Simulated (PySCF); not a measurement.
# BSiNH4S (SMILES S[SiH]1BN1) at HF/ccECP-cc-pVTZ (core potential)

Aim: the vertical singlet–triplet gap of BSiNH4S at HF/ccECP-cc-pVTZ (core potential), from 2 runs. 

Program for the calculation: PySCF 2.14.0.

**1. The system as given**

The species is BSiNH4S (8 atoms), meant as a singlet with charge 0. SMILES: `S[SiH]1BN1`. The shape is that of a PBE0-D4/def2-TZVP optimisation. This is one conformer, not always the lowest.

Bond lengths: S1–Si2 2.130 Å, Si2–B3 1.919 Å, Si2–N4 1.750 Å, B3–N4 1.383 Å, S1–H5 1.344 Å, Si2–H6 1.482 Å, B3–H7 1.188 Å, N4–H8 1.010 Å. Some angles: S1–Si2–B3 124.2°, S1–Si2–N4 118.5°, B3–Si2–N4 44.0°, Si2–B3–N4 61.5°, Si2–N4–B3 74.5°, S1–Si2–H6 108.2°, B3–Si2–H6 127.6°, N4–Si2–H6 114.3°, Si2–S1–H5 95.1°, Si2–B3–H7 162.4°.

**2. A single-point energy at HF/ccECP-cc-pVTZ (core potential)**

run.py reads:

```python
from pyscf import gto

system = gto.Mole()
system.atom = '''
S     -4.154941    -1.048231    -0.681057
Si    -0.617185    -0.073888     0.973965
B      2.552075    -1.559969     0.026834
N      1.888970     0.740962    -1.022531
H     -5.322981     1.099821     0.003590
H     -1.093773     1.761603     3.034522
H      4.279852    -2.981232    -0.151556
H      2.642215     1.953221    -2.289403
'''
system.basis = 'ccecp-cc-pvtz'
system.max_memory = 1860
system.unit = 'bohr'
system.charge = 0
system.ecp = {'S': 'ccecp', 'Si': 'ccecp', 'B': 'ccecp', 'N': 'ccecp', 'H': 'ccecp'}
system.verbose = 3
system.build()

hf = system.RHF()
hf.conv_tol = 1e-10
hf.kernel()
if not hf.converged:
    hf = hf.newton().run(hf.mo_coeff, hf.mo_occ)

e_final = hf.e_tot
print('Final energy', e_final)
```

Run with:

```
$ OMP_NUM_THREADS=1 python run.py
```

The log of the run:

```text
converged SCF energy = -28.5086836693951
Final energy -28.508683669395133
```

Wall time 18 s (1 thread of Arm Neoverse V2, shared host); peak memory 0.95 GiB.

**3. The triplet at the same level**

calc.py reads:

```python
from pyscf import gto

mol = gto.M(
    atom='''
S     -4.154941    -1.048231    -0.681057
Si    -0.617185    -0.073888     0.973965
B      2.552075    -1.559969     0.026834
N      1.888970     0.740962    -1.022531
H     -5.322981     1.099821     0.003590
H     -1.093773     1.761603     3.034522
H      4.279852    -2.981232    -0.151556
H      2.642215     1.953221    -2.289403
''',
    max_memory=1860,
    verbose=4,
    charge=0,
    basis='ccecp-cc-pvtz',
    spin=2,
    ecp={'S': 'ccecp', 'Si': 'ccecp', 'B': 'ccecp', 'N': 'ccecp', 'H': 'ccecp'},
    unit='bohr',
)

calc0 = mol.UHF()
calc0.conv_tol = 1e-10
calc0.kernel()
if not calc0.converged:
    calc0 = calc0.newton().run(calc0.mo_coeff, calc0.mo_occ)

energy = calc0.e_tot
print(f'total energy: {energy:.8f} hartree')
```

Run with:

```
$ OMP_NUM_THREADS=1 python calc.py
```

The log of the run:

```text
PySCF version 2.14.0

[INPUT] num. atoms = 8
[INPUT] num. electrons = 22
[INPUT] charge = 0
[INPUT] spin (= nelec alpha-beta = 2S) = 2
[INPUT] symmetry False subgroup None
[INPUT] Mole.unit = bohr
[INPUT] Symbol           X                Y                Z      unit          X                Y                Z       unit  Magmom
[INPUT]  1 S     -2.198700089917  -0.554699956980  -0.360399843738 AA   -4.154941000000  -1.048231000000  -0.681057000000 Bohr   0.0
[INPUT]  2 Si    -0.326600236922  -0.039099845760   0.515400082234 AA   -0.617185000000  -0.073888000000   0.973965000000 Bohr   0.0
[INPUT]  3 B      1.350499930559  -0.825500044542   0.014199941278 AA    2.552075000000  -1.559969000000   0.026834000000 Bohr   0.0
[INPUT]  4 N      0.999599876112   0.392100204558  -0.541100102659 AA    1.888970000000   0.740962000000  -1.022531000000 Bohr   0.0
[INPUT]  5 H     -2.816800239360   0.582000209291   0.001899746187 AA   -5.322981000000   1.099821000000   0.003590000000 Bohr   0.0
[INPUT]  6 H     -0.578799745520   0.932200162288   1.605799888435 AA   -1.093773000000   1.761603000000   3.034522000000 Bohr   0.0
[INPUT]  7 H      2.264800144510  -1.577600034865  -0.080199981378 AA    4.279852000000  -2.981232000000  -0.151556000000 Bohr   0.0
[INPUT]  8 H      1.398199964351   1.033600041090  -1.211499894212 AA    2.642215000000   1.953221000000  -2.289403000000 Bohr   0.0

nuclear repulsion = 46.2955293406486
number of shells = 60
number of NR pGTOs = 336
number of NR cGTOs = 172
basis = ccecp-cc-pvtz
ecp = {'S': 'ccecp', 'Si': 'ccecp', 'B': 'ccecp', 'N': 'ccecp', 'H': 'ccecp'}

******** <class 'pyscf.scf.uhf.UHF'> ********
method = UHF
initial guess = minao
damping factor = 0
level_shift factor = 0
DIIS = <class 'pyscf.scf.diis.CDIIS'>
diis_start_cycle = 1
diis_space = 8
diis_damp = 0
SCF conv_tol = 1e-10
SCF conv_tol_grad = None
SCF max_cycles = 50
direct_scf = True
direct_scf_tol = 1e-13
number electrons alpha = 12  beta = 10
[... 5 lines left out ...]
WARN: HOMO 0.000505874673866424 >= LUMO -0.26026209887211
[... 82 lines left out ...]
converged SCF energy = -28.3579557693809  <S^2> = 2.0152352  2S+1 = 3.0101397
total energy: -28.35795577 hartree
```

Run time: 32 s. Hardware: 1 thread of Arm Neoverse V2, shared host; peak memory 0.95 GiB.

**4. Results**

Level: HF/ccECP-cc-pVTZ (core potential).

| quantity | value |
| --- | --- |
| singlet: total energy | -28.50868 Eh |
| singlet: dipole moment | 1.87 D |
| singlet: HOMO energy | -9.60 eV |
| singlet: LUMO energy | 2.82 eV |
| singlet: HOMO–LUMO gap | 12.42 eV |
| triplet: total energy | -28.35796 Eh |
| triplet: dipole moment | 2.63 D |
| triplet: HOMO energy (highest over α and β) | -5.35 eV |
| triplet: LUMO energy (lowest over α and β) | -0.59 eV |
| triplet: ⟨S²⟩ | 2.015 |
| vertical energy of the triplet above the singlet | 4.102 eV |

In words: At this shape the triplet lies 4.10 eV (95 kcal/mol) above the singlet. Mulliken charges (singlet) run from -0.41 on N4 to +0.27 on Si2; they depend strongly on the basis. Mulliken charges (triplet) run from -0.44 on N4 to +0.42 on Si2; they depend strongly on the basis.
